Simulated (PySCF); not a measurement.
**[Cm(NH3)2]3+: other spin states and a change of charge**

Aim: at the relaxed geometry of [Cm(NH3)2]3+, try other spin states and a change of charge. The structure is generated, not taken from experiment.

Computed with PySCF 2.14.0. Level: PBE0, Cm Stuttgart RSC 1997 with ECP60, N def2-SVP, H def2-SVP; scalar-relativistic core potentials, no spin–orbit coupling.

4 further runs of the same task are left out: 2 for a known fault of the program, 2 that didn't finish.

## 1. Where the work starts

9 atoms, charge 3, spin multiplicity 8.

Bond lengths: Cm1–N2 2.399 Å, Cm1–N6 2.398 Å, N2–H3 1.040 Å, N2–H4 1.040 Å, N2–H5 1.040 Å, N6–H7 1.041 Å, N6–H8 1.039 Å, N6–H9 1.041 Å. Angles: N2–Cm1–N6 105.9°, Cm1–N2–H3 114.1°, Cm1–N2–H4 116.1°, Cm1–N2–H5 116.2°, H3–N2–H4 102.8°, H3–N2–H5 102.7°, H4–N2–H5 103.1°, Cm1–N6–H7 114.6°, Cm1–N6–H8 117.0°, Cm1–N6–H9 114.9°, H7–N6–H8 102.9°, H7–N6–H9 102.6°, H8–N6–H9 102.9°.

As a file:

| atom | x (Å) | y (Å) | z (Å) |
| --- | --- | --- | --- |
| Cm1 | 1.11743 | 0.69691 | 0.00044 |
| N2 | -0.02013 | -0.19575 | 1.91487 |
| H3 | 0.35946 | 0.13378 | 2.82579 |
| H4 | -1.03242 | 0.02970 | 1.99245 |
| H5 | -0.00086 | -1.23028 | 2.01904 |
| N6 | -0.01664 | -0.19661 | -1.91403 |
| H7 | 0.60420 | -0.66764 | -2.60433 |
| H8 | -0.75068 | -0.91039 | -1.73634 |
| H9 | -0.51289 | 0.50751 | -2.49789 |

Formal oxidation states: Cm +3. An earlier session relaxed this geometry at PBE0, Cm Stuttgart RSC 1997 with ECP60, N def2-SVP, H def2-SVP (octet, point group C1).

Its energy there is -750.775589 Eh.

## 2. Multiplicity 6 at the relaxed geometry

run.py (the lines that set the calculation)

```python
mol = gto.M(atom='''
Cm     1.11743     0.69691     0.00044
N     -0.02013    -0.19575     1.91487
H      0.35946     0.13378     2.82579
H     -1.03242     0.02970     1.99245
H     -0.00086    -1.23028     2.01904
N     -0.01664    -0.19661    -1.91403
H      0.60420    -0.66764    -2.60433
H     -0.75068    -0.91039    -1.73634
H     -0.51289     0.50751    -2.49789''',
    basis={'Cm': 'Stuttgart RSC 1997', 'N': 'def2-SVP', 'H': 'def2-SVP'},
    ecp={'Cm': 'Stuttgart RSC 1997'},
    charge=3, spin=5)
mf = dft.UKS(mol, xc='PBE0')
mf.grids.atom_grid = (50, 194)  # f atoms: unpruned, at least (60, 302)
mf = mf.density_fit()  # fitting sets: Cm AutoAux, N def2-universal-JKFIT, H def2-universal-JKFIT
mf.conv_tol = 1e-08; mf.max_cycle = 55
mf.kernel(dm0)  # dm0: free metal ions and neutral atoms
```

On the command line:

```console
OMP_NUM_THREADS=4 python run.py
```

Standard output:

```text
init E= -749.927648077378
cycle= 1 E= -750.030684976778  delta_E= -0.103  |g|=  1.2  |ddm|= 3.38
cycle= 2 E= -730.407709896799  delta_E= 19.6  |g|= 5.78  |ddm|= 8.09
  HOMO = -0.848210436491  LUMO = -0.703317436032  gap/eV = 3.94274
cycle= 3 E= -750.48118334888  delta_E= -20.1  |g|= 0.558  |ddm|= 7.73
  HOMO = -0.829065629577  LUMO = -0.667964640629  gap/eV = 4.38378
cycle= 4 E= -750.526795227727  delta_E= -0.0456  |g|= 0.476  |ddm|= 1.01
  HOMO = -0.791563247388  LUMO = -0.622923656748  gap/eV = 4.58892
cycle= 5 E= -750.614813918375  delta_E= -0.088  |g|= 0.259  |ddm|= 0.697
  HOMO = -0.795747747779  LUMO = -0.628444883289  gap/eV = 4.55254
cycle= 6 E= -750.623809340565  delta_E= -0.009  |g|= 0.241  |ddm|= 0.349
  HOMO = -0.810726092208  LUMO = -0.645269110272  gap/eV = 4.50231
cycle= 7 E= -750.626804615453  delta_E= -0.003  |g|= 0.223  |ddm|= 0.0958
  HOMO = -0.819318354245  LUMO = -0.654476207625  gap/eV = 4.48558
cycle= 8 E= -750.629619040915  delta_E= -0.00281  |g|= 0.202  |ddm|= 0.0409
  HOMO = -0.885147487529  LUMO = -0.724974373899  gap/eV = 4.35853
cycle= 9 E= -750.64230317859  delta_E= -0.0127  |g|= 0.0365  |ddm|= 0.298
  HOMO = -0.896458257947  LUMO = -0.736906020811  gap/eV = 4.34164
cycle= 10 E= -750.643033706639  delta_E= -0.000731  |g|= 0.0119  |ddm|= 0.0743
  HOMO = -0.891878916413  LUMO = -0.731916905463  gap/eV = 4.35279
cycle= 11 E= -750.643396331813  delta_E= -0.000363  |g|= 0.0106  |ddm|= 0.0393
  HOMO = -0.891257250923  LUMO = -0.731664503829  gap/eV = 4.34274
...
cycle= 35 E= -521.255813757141  delta_E= -388  |g|=   23  |ddm|= 1.02e+04
cycle= 36 E= -550.495283352396  delta_E= -29.2  |g|= 22.8  |ddm|= 32.7
cycle= 37 E= -550.725902901603  delta_E= -0.231  |g|= 22.7  |ddm|=   60
cycle= 38 E= -550.190571429508  delta_E= 0.535  |g|= 22.8  |ddm|=  189
cycle= 39 E= -550.570249469843  delta_E= -0.38  |g|= 22.8  |ddm|=  147
cycle= 40 E= -550.54158077556  delta_E= 0.0287  |g|= 22.8  |ddm|= 11.6
cycle= 41 E= -549.329951450148  delta_E= 1.21  |g|=   23  |ddm|=  473
cycle= 42 E= -550.879006454954  delta_E= -1.55  |g|= 22.7  |ddm|=  579
cycle= 43 E= -550.677032903128  delta_E= 0.202  |g|= 22.7  |ddm|=  109
cycle= 44 E= -521.445239363102  delta_E= 29.2  |g|=   23  |ddm|= 13.9
cycle= 45 E= -133.373618486163  delta_E=  388  |g|= 10.7  |ddm|= 1.02e+04
cycle= 46 E= -521.028702178025  delta_E= -388  |g|=   23  |ddm|= 1.03e+04
cycle= 47 E= -550.691991164204  delta_E= -29.7  |g|= 22.7  |ddm|=  132
cycle= 48 E= -521.343982965238  delta_E= 29.3  |g|= 22.9  |ddm|=   20
cycle= 49 E= -520.488642482945  delta_E= 0.855  |g|= 23.1  |ddm|=  344
cycle= 50 E= -550.423521128914  delta_E= -29.9  |g|= 22.8  |ddm|=  219
cycle= 51 E= -549.187615021676  delta_E= 1.24  |g|= 23.2  |ddm|=  239
cycle= 52 E= -550.126122521157  delta_E= -0.939  |g|= 22.8  |ddm|=  160
cycle= 53 E= -549.266854428864  delta_E= 0.859  |g|=   23  |ddm|=  358
cycle= 54 E= -550.720349066571  delta_E= -1.45  |g|= 22.7  |ddm|=  585
cycle= 55 E= -550.805504126223  delta_E= -0.0852  |g|= 22.7  |ddm|= 18.9
SCF not converged.
```

Run time: 80 s. Hardware: 4 threads of Intel Xeon 6975P-C (Granite Rapids), shared host.

The SCF didn't converge.

## 3. Multiplicity 10 at the relaxed geometry

Edit run.py (the lines that set the calculation) of step 2 so:

```diff
@@ -12,3 +12,3 @@
     ecp={'Cm': 'Stuttgart RSC 1997'},
-    charge=3, spin=5)
+    charge=3, spin=9)
 mf = dft.UKS(mol, xc='PBE0')
```

On the command line:

```console
OMP_NUM_THREADS=4 python run.py
```

Standard output:

```text
init E= -749.332103682183
cycle= 1 E= -750.079021353803  delta_E= -0.747  |g|= 0.938  |ddm|= 3.47
cycle= 2 E= -749.438534047725  delta_E= 0.64  |g|= 1.86  |ddm|= 4.58
cycle= 3 E= -750.507547298649  delta_E= -1.07  |g|= 0.209  |ddm|= 3.91
cycle= 4 E= -750.416135947427  delta_E= 0.0914  |g|= 0.463  |ddm|= 1.08
cycle= 5 E= -750.529532684159  delta_E= -0.113  |g|= 0.0658  |ddm|= 0.657
cycle= 6 E= -750.530940158179  delta_E= -0.00141  |g|= 0.0372  |ddm|= 0.138
cycle= 7 E= -750.531583346941  delta_E= -0.000643  |g|= 0.00955  |ddm|= 0.0463
cycle= 8 E= -750.53161625492  delta_E= -3.29e-05  |g|= 0.00782  |ddm|= 0.0179
cycle= 9 E= -750.531650816501  delta_E= -3.46e-05  |g|= 0.00567  |ddm|= 0.0129
cycle= 10 E= -750.531692893653  delta_E= -4.21e-05  |g|= 0.00369  |ddm|= 0.0187
cycle= 11 E= -750.531662237667  delta_E= 3.07e-05  |g|= 0.00427  |ddm|= 0.0165
cycle= 12 E= -750.531601295704  delta_E= 6.09e-05  |g|= 0.00224  |ddm|= 0.0567
cycle= 13 E= -750.531583138163  delta_E= 1.82e-05  |g|= 0.00248  |ddm|= 0.0363
cycle= 14 E= -750.531590967221  delta_E= -7.83e-06  |g|= 0.00199  |ddm|= 0.00766
cycle= 15 E= -750.531597075062  delta_E= -6.11e-06  |g|= 0.00143  |ddm|= 0.00393
cycle= 16 E= -750.531597041971  delta_E= 3.31e-08  |g|= 0.00147  |ddm|= 0.000519
cycle= 17 E= -750.531589785411  delta_E= 7.26e-06  |g|= 0.00149  |ddm|= 0.00501
cycle= 18 E= -750.531577350611  delta_E= 1.24e-05  |g|= 0.00103  |ddm|= 0.00924
cycle= 19 E= -750.531529338345  delta_E= 4.8e-05  |g|= 0.000639  |ddm|= 0.0496
cycle= 20 E= -750.531520731451  delta_E= 8.61e-06  |g|= 0.000598  |ddm|= 0.0209
cycle= 21 E= -750.531520229268  delta_E= 5.02e-07  |g|= 0.000392  |ddm|= 0.00381
cycle= 22 E= -750.53151984541  delta_E= 3.84e-07  |g|= 0.000166  |ddm|= 0.00975
cycle= 23 E= -750.531520164041  delta_E= -3.19e-07  |g|= 0.000155  |ddm|= 0.000986
cycle= 24 E= -750.531520471622  delta_E= -3.08e-07  |g|= 0.000157  |ddm|= 0.00123
cycle= 25 E= -750.531520674375  delta_E= -2.03e-07  |g|= 0.000156  |ddm|= 0.000685
cycle= 26 E= -750.531520665462  delta_E= 8.91e-09  |g|= 0.000154  |ddm|= 0.000233
cycle= 27 E= -750.531520693786  delta_E= -2.83e-08  |g|= 0.000154  |ddm|= 8.82e-05
cycle= 28 E= -750.531520919079  delta_E= -2.25e-07  |g|= 0.000154  |ddm|= 0.0011
cycle= 29 E= -750.531522034462  delta_E= -1.12e-06  |g|= 0.000149  |ddm|= 0.00395
cycle= 30 E= -750.531527435908  delta_E= -5.4e-06  |g|= 0.00014  |ddm|= 0.0217
cycle= 31 E= -750.531528793276  delta_E= -1.36e-06  |g|= 0.000135  |ddm|= 0.00603
cycle= 32 E= -750.53152926486  delta_E= -4.72e-07  |g|= 0.000116  |ddm|= 0.00253
cycle= 33 E= -750.531534467036  delta_E= -5.2e-06  |g|= 0.000307  |ddm|= 0.0371
cycle= 34 E= -750.531534407911  delta_E= 5.91e-08  |g|= 0.000258  |ddm|= 0.00126
cycle= 35 E= -750.531535074931  delta_E= -6.67e-07  |g|= 0.000332  |ddm|= 0.00722
cycle= 36 E= -750.531535072716  delta_E= 2.22e-09  |g|= 0.000381  |ddm|= 0.00167
cycle= 37 E= -750.531535286294  delta_E= -2.14e-07  |g|= 0.000357  |ddm|= 0.0024
cycle= 38 E= -750.531535085265  delta_E= 2.01e-07  |g|= 0.00033  |ddm|= 0.00248
cycle= 39 E= -750.5315348387  delta_E= 2.47e-07  |g|= 0.000316  |ddm|= 0.00203
cycle= 40 E= -750.531534199454  delta_E= 6.39e-07  |g|= 9.2e-05  |ddm|= 0.0062
cycle= 41 E= -750.531535534635  delta_E= -1.34e-06  |g|= 0.000137  |ddm|= 0.0188
cycle= 42 E= -750.531536035824  delta_E= -5.01e-07  |g|= 0.000112  |ddm|= 0.0137
cycle= 43 E= -750.531536097889  delta_E= -6.21e-08  |g|= 2.15e-05  |ddm|= 0.00374
cycle= 44 E= -750.531536120763  delta_E= -2.29e-08  |g|= 1.52e-05  |ddm|= 0.00299
cycle= 45 E= -750.531536124374  delta_E= -3.61e-09  |g|= 6e-06  |ddm|= 0.00114
Extra cycle  E= -750.531536124329  delta_E= 4.57e-11  |g|= 1.9e-05  |ddm|= 4.25e-05
converged SCF energy = -750.531536124329  <S^2> = 24.757829  2S+1 = 10.001566
```

It took 29 s on 4 threads of Intel Xeon 6975P-C (Granite Rapids), shared host.

Result: E = -750.531536 Eh (+6.641 eV from the relaxed state), HOMO -18.94 eV, LUMO -24.29 eV (over both spins), ⟨S²⟩ = 24.758, Mulliken charge on Cm1 +1.48 e. An empty level of one spin lies below a filled level of the other.

## 4. One electron removed, multiplicity 7

Edit run.py (the lines that set the calculation) of step 3 so:

```diff
@@ -12,3 +12,3 @@
     ecp={'Cm': 'Stuttgart RSC 1997'},
-    charge=3, spin=9)
+    charge=4, spin=6)
 mf = dft.UKS(mol, xc='PBE0')
@@ -17,2 +17,2 @@
 mf.conv_tol = 1e-08; mf.max_cycle = 55
-mf.kernel(dm0)  # dm0: free metal ions and neutral atoms
+mf.kernel(dm0)  # dm0: the density of the relaxed state
```

On the command line:

```console
OMP_NUM_THREADS=4 python run.py
```

Standard output:

```text
init E= -750.775589435091
  HOMO = -0.948534708159  LUMO = -0.705641699218  gap/eV = 6.60946
cycle= 1 E= -749.704656100287  delta_E= 1.07  |g|= 0.265  |ddm|= 0.619
  HOMO = -1.23992929448  LUMO = -0.995679467793  gap/eV = 6.64638
cycle= 2 E= -749.697514642974  delta_E= 0.00714  |g|= 0.324  |ddm|= 0.73
  HOMO = -1.1789466854  LUMO = -0.975282070306  gap/eV = 5.54200
cycle= 3 E= -749.737121188171  delta_E= -0.0396  |g|= 0.0846  |ddm|= 0.479
  HOMO = -1.1752971281  LUMO = -0.964269269182  gap/eV = 5.74236
cycle= 4 E= -749.735210696736  delta_E= 0.00191  |g|= 0.101  |ddm|= 0.334
  HOMO = -1.17107497209  LUMO = -0.955324728531  gap/eV = 5.87086
cycle= 5 E= -749.740607642205  delta_E= -0.0054  |g|= 0.0248  |ddm|= 0.21
  HOMO = -1.16976993873  LUMO = -0.959203848473  gap/eV = 5.72980
cycle= 6 E= -749.740812348036  delta_E= -0.000205  |g|= 0.00308  |ddm|=  0.1
  HOMO = -1.16979202301  LUMO = -0.9596396169  gap/eV = 5.71854
cycle= 7 E= -749.740822612441  delta_E= -1.03e-05  |g|= 0.00114  |ddm|= 0.0223
  HOMO = -1.16981001473  LUMO = -0.959679703981  gap/eV = 5.71794
cycle= 8 E= -749.740823872557  delta_E= -1.26e-06  |g|= 0.000487  |ddm|= 0.00518
  HOMO = -1.16976887771  LUMO = -0.95959361434  gap/eV = 5.71916
cycle= 9 E= -749.740823997133  delta_E= -1.25e-07  |g|= 0.000177  |ddm|= 0.00117
  HOMO = -1.16975574829  LUMO = -0.959604843775  gap/eV = 5.71850
cycle= 10 E= -749.740824015717  delta_E= -1.86e-08  |g|= 6.78e-05  |ddm|= 0.000399
  HOMO = -1.16975527966  LUMO = -0.9596008377  gap/eV = 5.71859
cycle= 11 E= -749.740824018925  delta_E= -3.21e-09  |g|= 3.78e-05  |ddm|= 0.000154
  HOMO = -1.16975611387  LUMO = -0.959598413373  gap/eV = 5.71868
Extra cycle  E= -749.740824006559  delta_E= 1.24e-08  |g|= 0.000153  |ddm|= 0.000317
converged SCF energy = -749.740824006559  <S^2> = 12.949519  2S+1 = 7.2662285
```

Wall time 4.4 s (4 threads of Intel Xeon 6975P-C (Granite Rapids), shared host).

Read off: E = -749.740824 Eh (+28.157 eV from the relaxed state), HOMO -31.83 eV, LUMO -30.49 eV (over both spins), ⟨S²⟩ = 12.950, Mulliken charge on Cm1 +2.26 e. The state is spin-contaminated.

## 5. One electron removed, multiplicity 9

Edit run.py (the lines that set the calculation) of step 4 so:

```diff
@@ -12,3 +12,3 @@
     ecp={'Cm': 'Stuttgart RSC 1997'},
-    charge=4, spin=6)
+    charge=4, spin=8)
 mf = dft.UKS(mol, xc='PBE0')
```

On the command line:

```console
OMP_NUM_THREADS=4 python run.py
```

Standard output:

```text
init E= -750.775589435091
cycle= 1 E= -749.701469549571  delta_E= 1.07  |g|= 0.278  |ddm|= 0.633
  HOMO = -1.25280175029  LUMO = -1.20028072155  gap/eV = 1.42917
cycle= 2 E= -749.693769575576  delta_E= 0.0077  |g|= 0.343  |ddm|= 0.663
  HOMO = -1.18346180257  LUMO = -1.12921414255  gap/eV = 1.47615
cycle= 3 E= -749.74121929925  delta_E= -0.0474  |g|= 0.0416  |ddm|= 0.381
  HOMO = -1.17792214979  LUMO = -1.12190015358  gap/eV = 1.52444
cycle= 4 E= -749.73700093696  delta_E= 0.00422  |g|= 0.0972  |ddm|= 0.228
  HOMO = -1.17510948213  LUMO = -1.12008888767  gap/eV = 1.49719
cycle= 5 E= -749.741845207456  delta_E= -0.00484  |g|= 0.0239  |ddm|= 0.178
  HOMO = -1.17415185966  LUMO = -1.11885357953  gap/eV = 1.50474
cycle= 6 E= -749.742095894116  delta_E= -0.000251  |g|= 0.00386  |ddm|= 0.0851
  HOMO = -1.17403037938  LUMO = -1.11829180422  gap/eV = 1.51672
cycle= 7 E= -749.742107365628  delta_E= -1.15e-05  |g|= 0.00107  |ddm|= 0.0201
  HOMO = -1.17404558806  LUMO = -1.11819927386  gap/eV = 1.51966
cycle= 8 E= -749.74210849684  delta_E= -1.13e-06  |g|= 0.000409  |ddm|= 0.0052
  HOMO = -1.17402327946  LUMO = -1.11818937174  gap/eV = 1.51932
cycle= 9 E= -749.742108575524  delta_E= -7.87e-08  |g|= 0.000143  |ddm|= 0.00105
  HOMO = -1.17401731925  LUMO = -1.11818699251  gap/eV = 1.51922
cycle= 10 E= -749.742108587067  delta_E= -1.15e-08  |g|= 3.23e-05  |ddm|= 0.000302
  HOMO = -1.17401889093  LUMO = -1.1181882296  gap/eV = 1.51923
cycle= 11 E= -749.742108587976  delta_E= -9.09e-10  |g|= 8.97e-06  |ddm|= 0.000107
  HOMO = -1.17401913218  LUMO = -1.11818796609  gap/eV = 1.51924
Extra cycle  E= -749.742108587725  delta_E= 2.51e-10  |g|= 2.43e-05  |ddm|= 5.06e-05
converged SCF energy = -749.742108587725  <S^2> = 20.009106  2S+1 = 9.0020234
```

It took 5 s on 4 threads of Intel Xeon 6975P-C (Granite Rapids), shared host.

Read off: E = -749.742109 Eh (+28.122 eV from the relaxed state), HOMO -31.95 eV, LUMO -30.43 eV (over both spins), ⟨S²⟩ = 20.009, Mulliken charge on Cm1 +2.25 e. 

## 6. One electron added, multiplicity 9

Edit run.py (the lines that set the calculation) of step 5 so:

```diff
@@ -12,3 +12,3 @@
     ecp={'Cm': 'Stuttgart RSC 1997'},
-    charge=4, spin=8)
+    charge=2, spin=8)
 mf = dft.UKS(mol, xc='PBE0')
```

On the command line:

```console
OMP_NUM_THREADS=4 python run.py
```

Standard output:

```text
init E= -750.775589435091
cycle= 1 E= -751.345117847369  delta_E= -0.57  |g|= 0.187  |ddm|= 2.13
  HOMO = -0.47085456459  LUMO = -0.369633087791  gap/eV = 2.75438
cycle= 2 E= -751.354014467874  delta_E= -0.0089  |g|= 0.252  |ddm|=  1.7
  HOMO = -0.5010727185  LUMO = -0.412892654557  gap/eV = 2.39950
cycle= 3 E= -751.370537519445  delta_E= -0.0165  |g|= 0.0307  |ddm|= 0.805
  HOMO = -0.515575746427  LUMO = -0.4290403851  gap/eV = 2.35475
cycle= 4 E= -751.370959648699  delta_E= -0.000422  |g|= 0.00497  |ddm|= 0.37
  HOMO = -0.517049538558  LUMO = -0.429774037818  gap/eV = 2.37489
cycle= 5 E= -751.370972475233  delta_E= -1.28e-05  |g|= 0.00381  |ddm|= 0.0308
  HOMO = -0.517228035695  LUMO = -0.429742896113  gap/eV = 2.38059
cycle= 6 E= -751.370981288929  delta_E= -8.81e-06  |g|= 0.00122  |ddm|= 0.00718
  HOMO = -0.517339302963  LUMO = -0.429832815189  gap/eV = 2.38117
cycle= 7 E= -751.370984096793  delta_E= -2.81e-06  |g|= 0.00053  |ddm|= 0.00686
  HOMO = -0.517399717851  LUMO = -0.429898583773  gap/eV = 2.38103
cycle= 8 E= -751.370985482492  delta_E= -1.39e-06  |g|= 0.000303  |ddm|= 0.00466
  HOMO = -0.51745570039  LUMO = -0.429947998249  gap/eV = 2.38121
cycle= 9 E= -751.370986346409  delta_E= -8.64e-07  |g|= 0.000123  |ddm|= 0.00475
  HOMO = -0.517483636387  LUMO = -0.429954480872  gap/eV = 2.38179
cycle= 10 E= -751.370986569335  delta_E= -2.23e-07  |g|= 3.21e-05  |ddm|= 0.00304
  HOMO = -0.51748347293  LUMO = -0.429951046637  gap/eV = 2.38188
cycle= 11 E= -751.370986577623  delta_E= -8.29e-09  |g|= 7.48e-06  |ddm|= 0.000561
  HOMO = -0.51748217872  LUMO = -0.429947162666  gap/eV = 2.38195
Extra cycle  E= -751.370986577821  delta_E= -1.98e-10  |g|= 5.18e-06  |ddm|= 5.63e-05
converged SCF energy = -751.370986577821  <S^2> = 20.006637  2S+1 = 9.0014748
```

It took 3.9 s on 4 threads of Intel Xeon 6975P-C (Granite Rapids), shared host.

It gives: E = -751.370987 Eh (-16.202 eV from the relaxed state), HOMO -14.08 eV, LUMO -11.70 eV (over both spins), ⟨S²⟩ = 20.007, Mulliken charge on Cm1 +1.26 e. 

## 7. Results

| state | energy from the relaxed state (eV) | ⟨S²⟩ | time |
| --- | --- | --- | --- |
| charge +3, octet, vacuum (relaxed) | 0 | 15.76 |  |
| charge +2, nonet, vacuum | -16.20 | 20.01 | 3.9 s |
| charge +3, multiplicity 10, vacuum | 6.64 | 24.76 | 29 s |
| charge +4, nonet, vacuum | 28.12 | 20.01 | 5 s |
| charge +4, septet, vacuum | 28.16 | 12.95 | 4.4 s |

An electron taken off or put on is at rest in vacuum. 

Removing an electron vertically costs 28.12 eV (nonet), against −HOMO = 25.81 eV. Adding an electron vertically releases 16.20 eV (nonet). The multiplicity 10 lies 6.64 eV above at this geometry. These are double-zeta-type bases without diffuse functions. Spin–orbit coupling is left out for this open shell, where it can reorder the states. Open shells may have lower solutions than the one found.
